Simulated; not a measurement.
# LuTe3: a trial structure relaxed, part 3 of 4

The task: take a trial cell of LuTe3 to zero force and stress.

DFT PBE, scalar-relativistic, plane waves, PAW.

## Step 4: Coarse relaxation, continued

The end of the coarse run is made exact in the group found at a tolerance of 0.06 Å and reduced to its primitive cell.

input.yaml reads:

```yaml
crystal:
  lattice:
    - [6.2982751863, 0.0, 0.0]
    - [-3.1491375932, 5.4544663114, 0.0]
    - [0.0, 0.0, 3.4996675997]
  atoms:
    - { symbol: Lu, position: [0.0, 0.0, 0.5] }
    - { symbol: Te, position: [0.5, 0.0, 0.0] }
    - { symbol: Te, position: [0.0, 0.5, 0.0] }
    - { symbol: Te, position: [0.5, 0.5, 0.0] }
basis:
  ecutwfc: 420
kpoints:
  mp_grid: { grid: [3, 3, 6] }
hamiltonian:
  xc: pbe
scf:
  occupations: { method: gaussian, width: 0.1 }
  lower_state_search: "off"
output:
  forces: true
  stress: true
  eigenvalues: true
relax:
  adjacent_minimum: "off"
  f_tol: 0.04
  max_steps: 70
  cell: { stress_tol: 0.4 }
```

Started as:

```sh
$ dft run input.yaml --threads 1 --pin off --max-ram 2560MiB --backend cpu --events-out ev --progress --plain --runs-dir out
```

Output:

```text
Warning: RAYON_NUM_THREADS=1 ignored (pool sized by the plan → 1); use --threads N
Engine: dft, x86_64-unknown-linux-gnu
Pseudopotentials: kind: paw
Pseudopotential: Lu, paw, valence charge 25, recommended cutoff 420 eV (normal), Lu.paw
Pseudopotential: Te, paw, valence charge 16, recommended cutoff 420 eV (normal), Te.paw
Functional definition: PBE
  parameter kappa = 0.804
  parameter beta = 0.06672455060314922
  exchange = pbe_x(kappa = kappa, mu = beta*pi^2/3)
  correlation = pbe_c(beta = beta)
Crystal: 4 atoms, lattice volume = 120.227 Å³
Basis set: ecut = 420 eV, 2363 PW (Γ), exchange–correlation on 90×90×48 points (8 copies of the dense FFT grid, shifted against one another)
Bands: 44, of which v1, the nominal top of the filled ones, is band 37 counted from 1 (36 counted from 0)
Symmetry: 24 space group operations
Space group: P6/mmm (ITA 191), of the structure as read, at distance tolerance 4.9e-5 Å
k-points: 12 of 54
Non-local potential: Lu, projectors of the file, l = 0: 3, l = 1: 2, l = 2: 2, l = 3: 3
Non-local potential: Te, projectors of the file, l = 0: 2, l = 1: 2, l = 2: 2, l = 3: 2
PAW form: soft (Blöchl's): semilocal exchange-correlation on the pseudo side does not see the compensation charge
PAW one-centre angular grid: Lu, 590 points (default); XC on 64 Gauss nodes
PAW one-centre angular grid: Te, 590 points (default); XC on 64 Gauss nodes
Initial density: superposition of atomic densities (neutral atoms: chi_scale 0, normalization atom), corrected by the library's trained network
Initial wavefunctions: pseudopotential atomic-orbital guess
Functional: x = pbe(κ = 0.804, μ = 0.2195149727645171), c = pbe(β = 0.06672455060314922)
SCF iter   1: F=—  HF=-35672.329207 eV  |F-HF|=—  |Δ(HF+E_count)|=         —  Δρ=3.92e-3  dr2=7.57e-2  ethr=1.77e-3  ⟨swp⟩=7.6  Hψ=2177  notcnv=0
preconditioner: auto → Kerker (q_TF=auto, 2.511 Å⁻¹)  [metal: Δε(μ)=0.054 eV  Ē_g=7.798 eV  σ=0.100 eV  W_gap=0.28  n_scr=32 (ndim 8)  ℏωp=20.0 eV  f_vac=0.000  D(μ)=6.50/eV (n_scr^D=68)]
SCF iter   2: F=—  HF=-35672.316142 eV  |F-HF|=—  |Δ(HF+E_count)|=   1.31e-2  Δρ=1.98e-3  dr2=1.26e-2  ethr=1.04e-4  ⟨swp⟩=2.3  Hψ=1057  notcnv=0  defer=3
SCF iter   3: F=—  HF=-35672.316144 eV  |F-HF|=—  |Δ(HF+E_count)|=   1.72e-6  Δρ=1.21e-3  dr2=1.38e-3  ethr=1.72e-5  ⟨swp⟩=2.0  Hψ=935  notcnv=0  defer=3
SCF iter   4: F=—  HF=-35672.314661 eV  |F-HF|=—  |Δ(HF+E_count)|=   1.48e-3  Δρ=5.43e-4  dr2=4.04e-4  ethr=1.89e-6  ⟨swp⟩=3.0  Hψ=1162  notcnv=0  defer=4
SCF iter   5: F=—  HF=-35672.314688 eV  |F-HF|=—  |Δ(HF+E_count)|=   2.78e-5  Δρ=2.04e-4  dr2=6.98e-5  ethr=5.53e-7  ⟨swp⟩=2.5  Hψ=917  notcnv=0  defer=4
SCF iter   6: F=—  HF=-35672.314648 eV  |F-HF|=—  |Δ(HF+E_count)|=   4.06e-5  Δρ=5.35e-5  dr2=4.82e-6  ethr=9.55e-8  ⟨swp⟩=2.0  Hψ=938  notcnv=0  defer=4
SCF iter   7: F=—  HF=-35672.314649 eV  |F-HF|=—  |Δ(HF+E_count)|=   1.49e-6  Δρ=2.58e-5  dr2=1.24e-6  ethr=6.60e-9  ⟨swp⟩=2.4  Hψ=918  notcnv=0  defer=4
SCF iter   8: F=—  HF=-35672.314650 eV  |F-HF|=—  |Δ(HF+E_count)|=   2.05e-7  Δρ=1.24e-5  dr2=1.16e-7  ethr=1.69e-9  ⟨swp⟩=2.2  Hψ=942  notcnv=0  defer=4
SCF iter   9: F=-35672.314650 eV  HF=-35672.314650 eV  |F-HF|=7.28e-11  |Δ(HF+E_count)|=  1.31e-10  Δρ=5.20e-6  dr2=2.11e-8  ethr=1.37e-10  ⟨swp⟩=11.2  Hψ=3005  notcnv=0
SCF 1 converged in 9 iterations: F = -35672.314650 eV  dr2 = 2.11e-8
relax step   1: F+E_penalty+E_count = -35672.31464958 eV  Δ(F+E_penalty+E_count) = +0.000e0 eV  max|allowed force component| = 1.019e-29 eV/Å  Δτ_max = 0.0000 Å  P = +1.159 GPa  Ω = 120.227 Å³  (9 SCF iters, dr2 threshold 1.00e-7 eV, accepted)
Crystal: 4 atoms, lattice volume = 124.049 Å³
Basis set: ecut = 420 eV, 2399 PW (Γ), exchange–correlation on 90×90×48 points (8 copies of the dense FFT grid, shifted against one another)
Initial density: handed on by an earlier stage of this run
Initial wavefunctions: those handed on with the density
iter 1 solved again at ethr=1.75e-4 eV; its pass at ethr=3.10e-3 eV (dr2=1.28e-1 eV) is discarded
SCF iter   1: F=—  HF=-35672.338627 eV  |F-HF|=—  |Δ(HF+E_count)|=         —  Δρ=4.31e-3  dr2=1.28e-1  ethr=1.75e-4  ⟨swp⟩=1.8  Hψ=2985  notcnv=0
preconditioner: auto → Kerker (q_TF=auto, 2.498 Å⁻¹)  [metal: Δε(μ)=0.070 eV  Ē_g=7.704 eV  σ=0.100 eV  W_gap=0.35  n_scr=32 (ndim 8)  ℏωp=19.7 eV  f_vac=0.002  D(μ)=5.70/eV (n_scr^D=44)]
SCF iter   2: F=—  HF=-35672.324250 eV  |F-HF|=—  |Δ(HF+E_count)|=   1.44e-2  Δρ=1.50e-3  dr2=1.69e-2  ethr=1.75e-4  ⟨swp⟩=1.4  Hψ=534  notcnv=0
preconditioner: auto → Resta (q_TF=auto, 2.498 Å⁻¹)  ε∞=7.5  [insulator: Δε(μ)=0.098 eV  Ē_g=7.723 eV  σ=0.100 eV  W_gap=0.51  n_scr=32 (ndim 8)  ℏωp=19.7 eV  f_vac=0.002  D(μ)=6.83/eV (n_scr^D=68)  ε∞_Penn≈7.5]
SCF iter   3: F=—  HF=-35672.322514 eV  |F-HF|=—  |Δ(HF+E_count)|=   1.74e-3  Δρ=5.68e-4  dr2=6.60e-4  ethr=2.31e-5  ⟨swp⟩=2.1  Hψ=769  notcnv=0
SCF iter   4: F=—  HF=-35672.321980 eV  |F-HF|=—  |Δ(HF+E_count)|=   5.34e-4  Δρ=5.18e-4  dr2=3.87e-4  ethr=9.05e-7  ⟨swp⟩=3.0  Hψ=1115  notcnv=0
SCF iter   5: F=—  HF=-35672.322008 eV  |F-HF|=—  |Δ(HF+E_count)|=   2.78e-5  Δρ=1.66e-4  dr2=6.79e-5  ethr=5.30e-7  ⟨swp⟩=2.5  Hψ=1017  notcnv=0
SCF iter   6: F=—  HF=-35672.321977 eV  |F-HF|=—  |Δ(HF+E_count)|=   3.09e-5  Δρ=6.28e-5  dr2=7.83e-6  ethr=9.30e-8  ⟨swp⟩=3.1  Hψ=1003  notcnv=0
SCF iter   7: F=—  HF=-35672.321980 eV  |F-HF|=—  |Δ(HF+E_count)|=   2.42e-6  Δρ=3.31e-5  dr2=1.66e-6  ethr=1.07e-8  ⟨swp⟩=2.6  Hψ=983  notcnv=0
SCF iter   8: F=-35672.321980 eV  HF=-35672.321980 eV  |F-HF|=8.08e-8  |Δ(HF+E_count)|=   4.43e-7  Δρ=9.88e-6  dr2=1.27e-7  ethr=5.48e-10  ⟨swp⟩=10.4  Hψ=3151  notcnv=0
SCF 2 converged in 8 iterations: F = -35672.321980 eV  dr2 = 1.27e-7
relax step   2: F+E_penalty+E_count = -35672.32197991 eV  Δ(F+E_penalty+E_count) = -7.330e-3 eV  max|allowed force component| = 2.209e-29 eV/Å  Δτ_max = 0.0000 Å  P = -0.435 GPa  Ω = 124.049 Å³  energy of the carried Pulay correction = -7.439e-4 eV  (8 SCF iters, dr2 threshold 4.00e-7 eV, accepted)
Crystal: 4 atoms, lattice volume = 123.030 Å³
Basis set: ecut = 420 eV, 2387 PW (Γ), exchange–correlation on 90×90×48 points (8 copies of the dense FFT grid, shifted against one another)
iter 1 solved again at ethr=7.37e-6 eV; its pass at ethr=3.10e-3 eV (dr2=5.38e-3 eV) is discarded
SCF iter   1: F=—  HF=-35672.324752 eV  |F-HF|=—  |Δ(HF+E_count)|=         —  Δρ=8.73e-4  dr2=5.22e-3  ethr=7.37e-6  ⟨swp⟩=2.1  Hψ=2381  notcnv=0
preconditioner: auto → Kerker (q_TF=auto, 2.501 Å⁻¹)  [metal: Δε(μ)=0.059 eV  Ē_g=7.746 eV  σ=0.100 eV  W_gap=0.32  n_scr=32 (ndim 8)  ℏωp=19.8 eV  f_vac=0.001  D(μ)=7.35/eV (n_scr^D=68)]
SCF iter   2: F=—  HF=-35672.324124 eV  |F-HF|=—  |Δ(HF+E_count)|=   6.27e-4  Δρ=3.84e-4  dr2=9.94e-4  ethr=7.15e-6  ⟨swp⟩=1.1  Hψ=529  notcnv=0
SCF iter   3: F=—  HF=-35672.324094 eV  |F-HF|=—  |Δ(HF+E_count)|=   3.07e-5  Δρ=2.78e-4  dr2=1.76e-4  ethr=1.36e-6  ⟨swp⟩=2.2  Hψ=1025  notcnv=0
SCF iter   4: F=—  HF=-35672.323912 eV  |F-HF|=—  |Δ(HF+E_count)|=   1.82e-4  Δρ=1.38e-4  dr2=3.37e-5  ethr=2.42e-7  ⟨swp⟩=2.8  Hψ=979  notcnv=0
SCF iter   5: F=—  HF=-35672.323882 eV  |F-HF|=—  |Δ(HF+E_count)|=   3.00e-5  Δρ=8.67e-5  dr2=1.38e-5  ethr=4.61e-8  ⟨swp⟩=3.0  Hψ=1276  notcnv=0
SCF iter   6: F=—  HF=-35672.323876 eV  |F-HF|=—  |Δ(HF+E_count)|=   5.74e-6  Δρ=2.86e-5  dr2=1.99e-6  ethr=1.89e-8  ⟨swp⟩=2.1  Hψ=903  notcnv=0
SCF iter   7: F=—  HF=-35672.323876 eV  |F-HF|=—  |Δ(HF+E_count)|=   2.29e-7  Δρ=1.57e-5  dr2=5.44e-7  ethr=2.72e-9  ⟨swp⟩=2.5  Hψ=962  notcnv=0
SCF iter   8: F=-35672.323876 eV  HF=-35672.323876 eV  |F-HF|=2.96e-8  |Δ(HF+E_count)|=   4.69e-7  Δρ=3.36e-6  dr2=1.60e-8  ethr=5.48e-10  ⟨swp⟩=8.2  Hψ=2974  notcnv=0
SCF 3 converged in 8 iterations: F = -35672.323876 eV  dr2 = 1.60e-8
relax step   3: F+E_penalty+E_count = -35672.32387570 eV  Δ(F+E_penalty+E_count) = -1.896e-3 eV  max|allowed force component| = 3.287e-29 eV/Å  Δτ_max = 0.0000 Å  P = -0.015 GPa  Ω = 123.030 Å³  energy of the carried Pulay correction = -5.460e-4 eV  (8 SCF iters, dr2 threshold 4.00e-7 eV, accepted)
Initial wavefunctions: pseudopotential atomic-orbital guess (no wavefunctions were taken with the density)
iter 1 solved again at ethr=3.34e-7 eV; its pass at ethr=3.10e-3 eV (dr2=2.44e-4 eV) is discarded
SCF iter   1: F=—  HF=-35672.324234 eV  |F-HF|=—  |Δ(HF+E_count)|=         —  Δρ=1.46e-4  dr2=6.62e-7  ethr=3.34e-7  ⟨swp⟩=4.0  Hψ=4019  notcnv=0
preconditioner: auto → Kerker (q_TF=auto, 2.501 Å⁻¹)  [metal: Δε(μ)=0.074 eV  Ē_g=7.742 eV  σ=0.100 eV  W_gap=0.40  n_scr=32 (ndim 8)  ℏωp=19.8 eV  f_vac=0.001  D(μ)=7.16/eV (n_scr^D=68)]
SCF iter   2: F=—  HF=-35672.324383 eV  |F-HF|=—  |Δ(HF+E_count)|=   1.49e-4  Δρ=7.49e-5  dr2=2.96e-7  ethr=9.06e-10  ⟨swp⟩=3.2  Hψ=1287  notcnv=0
SCF iter   3: F=—  HF=-35672.324428 eV  |F-HF|=—  |Δ(HF+E_count)|=   4.43e-5  Δρ=3.92e-5  dr2=5.98e-8  ethr=4.05e-10  ⟨swp⟩=3.0  Hψ=1012  notcnv=0
SCF iter   4: F=—  HF=-35672.324444 eV  |F-HF|=—  |Δ(HF+E_count)|=   1.69e-5  Δρ=2.78e-6  dr2=3.93e-9  ethr=8.20e-11  ⟨swp⟩=2.1  Hψ=922  notcnv=0
SCF iter   5: F=-35672.324444 eV  HF=-35672.324444 eV  |F-HF|=1.24e-10  |Δ(HF+E_count)|=   5.31e-8  Δρ=6.38e-7  dr2=8.59e-10  ethr=3.51e-12  ⟨swp⟩=7.2  Hψ=2670  notcnv=0
SCF 4 converged in 5 iterations: F = -35672.324444 eV  dr2 = 8.59e-10
relax step   4: F+E_penalty+E_count = -35672.32444445 eV  Δ(F+E_penalty+E_count) = -5.688e-4 eV  max|allowed force component| = 1.841e-29 eV/Å  Δτ_max = 0.0000 Å  P = -0.014 GPa  Ω = 123.030 Å³  stress off target by 4.66e-2 GPa  SCF on the basis re-selected at this cell (its energy is not comparable with the rows above)  (5 SCF iters)
basis re-selected at this cell: Δ(F+E_penalty+E_count) = -5.688e-4 eV, ΔP = +0.001 GPa vs the last step (what re-selecting the basis moved, of the pressure what is left beyond the Pulay correction that the steps carried, after the strain that the cell walked since its last selection, with what the two solves' SCF thresholds leave and, on support functions, any second-order correction that the steps lacked; it is no measure of the basis error at this ecutwfc). This SCF's stress stands 4.66e-2 GPa from its target on what of the cell is left free (relax.cell.stress_tol is 4.00e-1 GPa) and its largest allowed force component is 1.84e-29 eV/Å (relax.f_tol is 4.00e-2 eV/Å): within both
SCF converged after 5 iterations
Free energy (F): -35672.324444 eV
Harris-Foulkes:  -35672.324444 eV  (|F-HF|=1.24e-10)
Internal energy: -35672.288654 eV  (E = F + TS)
E sigma→0 (E₀):  -35672.306549 eV
Entropy (-TS):   -0.035791 eV (-8.948 meV/atom)
Fermi energy:    11.067382 eV
--- Per-component energies (eV) ---
  E_band       = -782.916147
  E_kinetic    = 954.383254
  E_local      = -10658.099999  (includes V_loc(G=0)·N_el)
  E_nonlocal   = -354.487800
  E_hartree    = 5313.031310
  E_xc         = -589.588414
  E_vxc        = -568.625221  (∫ρ·V_xc dr)
  E_paw        = -21358.703531  (= ΣΔE_a)
  E_vpaw       = -782.147573  (= ΣTr[D̂ρ^β])
  E_aug_tail   = -0.000539  (compensation charges beyond the density's cutoff)
  E_ewald      = -8978.822935
  E_smearing   = -0.035791  (= −TS)
  E_closure    = 0.000000  (closes the sum)
  Σ components = -35672.324444   (vs F -35672.324444, Δ=0.00e0)
--- Forces (eV/Å), atoms counted from 1 ---
  atom   1  Lu     0.00000000     0.00000000     0.00000000
  atom   2  Te     0.00000000     0.00000000     0.00000000
  atom   3  Te     0.00000000    -0.00000000     0.00000000
  atom   4  Te     0.00000000     0.00000000     0.00000000
  max |Σ_I F_I| component: 6.10e-29 eV/Å
--- Stress (GPa, compression-positive) ---
       -0.044152      -0.000000       0.000000
        0.000000      -0.044152       0.000000
        0.000000       0.000000       0.046593
  P = ⅓ Tr σ = -0.0139 GPa (-0.139 kbar)
--- Band table (eV; the first three rows and the last of 12) ---
  k-point 0: bands = ["-46.6057", "-26.0185", "-26.0008", "-26.0008", "-25.9562", "-25.9562", "-25.9418", "-25.9262", "-25.9224", "-25.9224", "-25.8765", "-25.8651", "-25.8651", "-25.8605", "-25.8605", "-25.8575", "-17.2671", "-17.2671", "-17.0093", "-2.1938", "0.5327", "0.5327", "4.6393", "4.6738", "4.6898", "4.6898", "4.6956", "4.6956", "4.7321", "4.9298", "6.2860", "6.2860", "8.7298", "10.6147", "12.0900", "12.1662", "12.7705", "12.7705", "12.9317", "12.9317", "13.4128", "13.4128", "14.0151", "14.0151"]
  k-point 1: bands = ["-46.6040", "-26.0177", "-26.0005", "-26.0005", "-25.9559", "-25.9559", "-25.9432", "-25.9262", "-25.9235", "-25.9235", "-25.8726", "-25.8664", "-25.8664", "-25.8586", "-25.8563", "-25.8563", "-17.2620", "-17.2620", "-17.0589", "-1.9827", "0.7396", "0.7396", "4.6597", "4.6747", "4.6944", "4.6944", "4.6976", "4.6976", "4.7199", "5.0955", "6.4174", "6.4174", "8.5185", "9.4342", "10.9749", "10.9749", "12.2820", "13.0807", "13.2144", "13.2144", "13.4299", "13.4299", "13.9975", "13.9975"]
  k-point 2: bands = ["-46.6007", "-26.0161", "-25.9998", "-25.9998", "-25.9553", "-25.9553", "-25.9458", "-25.9261", "-25.9257", "-25.9257", "-25.8689", "-25.8689", "-25.8647", "-25.8608", "-25.8477", "-25.8477", "-17.2518", "-17.2518", "-17.1566", "-1.4808", "1.2348", "1.2348", "4.6750", "4.6766", "4.6932", "4.6932", "4.7005", "4.7139", "4.7139", "5.5078", "6.3198", "6.6977", "6.6977", "8.8459", "8.8459", "10.9840", "12.7221", "12.9130", "12.9130", "13.7625", "13.8221", "13.8221", "14.0188", "14.0188"]
  k-point 11: bands = ["-46.5990", "-25.9916", "-25.9916", "-25.9892", "-25.9633", "-25.9558", "-25.9558", "-25.9367", "-25.9367", "-25.9260", "-25.8708", "-25.8662", "-25.8662", "-25.8528", "-25.8528", "-25.8455", "-17.2471", "-17.2471", "-17.2048", "-0.2024", "-0.2024", "1.3513", "4.6743", "4.6790", "4.6818", "4.6818", "4.6930", "4.7208", "4.7208", "6.6073", "6.6073", "7.6471", "8.0024", "8.0024", "8.0436", "10.6212", "10.6212", "11.7358", "12.1566", "12.5185", "12.5185", "12.8491", "12.8491", "15.5759"]
--- Relaxed structure (3 steps of the walk, 3 accepted, 1 SCFs on fresh bases) ---
  F+E_penalty+E_count = -35672.32444445 eV   max|allowed force component| = 1.841e-29 eV/Å   (the final SCF, on the basis selected at the relaxed cell)
  cell:  # Å, volume = 123.0301 Å³
    - [6.345717000559035, 2.9084842927039512e-11, 1.1733927066926004e-46]
    - [-3.172858500304706, 5.495552127696373, 2.2171136315096016e-35]
    - [0.0, 1.4225334428922535e-35, 3.527924486089145]
  atoms:
    - { symbol: Lu, position: [1.448553792839941e-36, -3.678044580208886e-37, 0.5] }
    - { symbol: Te, position: [0.49999999999999994, 4.0389678347315804e-28, 0.0] }
    - { symbol: Te, position: [-5.551115123125783e-17, 0.5, 0.0] }
    - { symbol: Te, position: [0.4999999999999999, 0.49999999999999994, 6.681911775230489e-52] }
```

Wall time 11 s (1 thread of Intel Xeon 6975P-C (Granite Rapids), shared host); peak memory 0.47 GiB.

Relaxation path:

| step | E - E(step 1) (eV/cell) | largest force component (eV/Å) | pressure (GPa) | volume (Å³) |
| --- | --- | --- | --- | --- |
| 1 | 0.0000 | 0.0000 | 1.16 | 120.23 |
| 2 | -0.0073 | 0.0000 | -0.44 | 124.05 |
| 3 | -0.0092 | 0.0000 | -0.01 | 123.03 |
| 4 | -0.0098 | 0.0000 | -0.01 | 123.03 |

Step 1 is the start. Step 4 repeats the geometry before it on a plane-wave basis chosen anew for that cell, so its energy need not be comparable with the rows above.

|  | before | after | change |
| --- | --- | --- | --- |
| a (Å) | 6.298 | 6.346 | +0.8 % |
| b (Å) | 6.298 | 6.346 | +0.8 % |
| c (Å) | 3.500 | 3.528 | +0.8 % |
| volume (Å³/atom) | 30.06 | 30.76 | +2.3 % |
| shortest distance (Å) | 3.149 | 3.173 | +0.8 % |
| space group (0.01 Å) | P6/mmm | P6/mmm | same |

The run keeps the 24 symmetry operations of the start, so it could not have lowered the symmetry.

(Continued in part 4 of 4.)
